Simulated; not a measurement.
# Ta2W3: the cost of one run

Computed with an electronic-structure code (DFT PBE, scalar-relativistic, plane waves, PAW, unless a step's input says otherwise).

1 further run of the same task is left out (set aside as unsound or not needed). Runs told in other sessions of the task aren't counted.

### 1 The structure to begin with

Symmetry: Fmmm, No. 69, orthorhombic system. The conventional cell has a = 3.213 Å, b = 4.603 Å, c = 22.819 Å, α = 90.00°, β = 90.00°, γ = 90.00°. Around Ta (site symmetry mm2) lie 4 W at 2.80 to 3.25 Å and 10 Ta at 2.81 to 3.34 Å. Around W (site symmetry mm2) lie 6 W at 2.73 to 2.81 Å and 2 Ta at 2.80 Å. W (site symmetry mmm) has 8 W at 2.73 to 2.81 Å in its first shell of neighbours.

Coordinates:

```
CELL_PARAMETERS angstrom
0.00000 2.30168 11.40959
1.60669 0.00000 11.40959
1.60669 2.30168 0.00000
ATOMIC_POSITIONS crystal
Ta 0.69708 0.69708 0.30292
Ta 0.30292 0.30292 0.69708
W 0.09660 0.09660 0.90340
W 0.90340 0.90340 0.09660
W 0.50000 0.50000 0.50000
```

The cell was relaxed beforehand at this level, from a generated guess; it needn't be the stable form of this composition. At a tolerance of 0.05 Å it has space group Fmmm (No. 69); it has 16.88 Å³/atom, an uncorrected energy of -0.04 eV/atom over the elements.

### 2 Electronic structure at the relaxed geometry

input.yaml

```yaml
crystal:
  lattice:
    - [0.0, 2.3016840217, 11.409586062]
    - [1.6066878594, 0.0, 11.409586062]
    - [1.6066878594, 2.3016840217, 0.0]
  atoms:
    - { symbol: Ta, position: [0.6970796759, 0.6970796759, 0.3029203241] }
    - { symbol: Ta, position: [0.3029203241, 0.3029203241, 0.6970796759] }
    - { symbol: W, position: [0.0965963949, 0.0965963949, 0.9034036051] }
    - { symbol: W, position: [0.9034036051, 0.9034036051, 0.0965963949] }
    - { symbol: W, position: [0.5, 0.5, 0.5] }
basis:
  ecutwfc: 420
kpoints:
  mp_grid: { grid: [14, 14, 14] }
  band_path:
    path:
      - [[0.0, 0.0, 0.0], [0.5, 0.0, 0.5], [1.0, 0.5, 0.5], [0.5, 0.5, 0.0], [0.0, 0.0, 0.0], [0.0, 0.37677555, 0.37677555]]
      - [[1.0, 0.62322445, 0.62322445], [1.0, 0.5, 0.5]]
      - [[0.5, 0.0, 0.5], [0.5, 0.13313946, 0.63313946]]
      - [[0.5, 0.86686054, 0.36686054], [0.5, 0.5, 0.0]]
    npoints: 14
hamiltonian:
  xc: pbe
scf:
  occupations: { method: gaussian, width: 0.1 }
  n_extra_bands: 12
output:
  forces: true
  stress: true
  eigenvalues: true
  populations: true
  dos: { projected: true, de: 0.02, nscf_kmesh: { grid: [17, 17, 17] } }
  bader: true
  write_density: true
  write_potential: true
  elf: true
  volumetric_format: npy
```

Run with:

```
dft run input.yaml --threads 4 --pin off --max-ram 8192MiB --backend cpu --events-out ev --progress --plain --runs-dir out
```

**Question.** How long does this run take on 4 threads of Arm Neoverse N1, shared host, and how much memory does it need?

About 2 min, with a peak of 1.9 GiB.
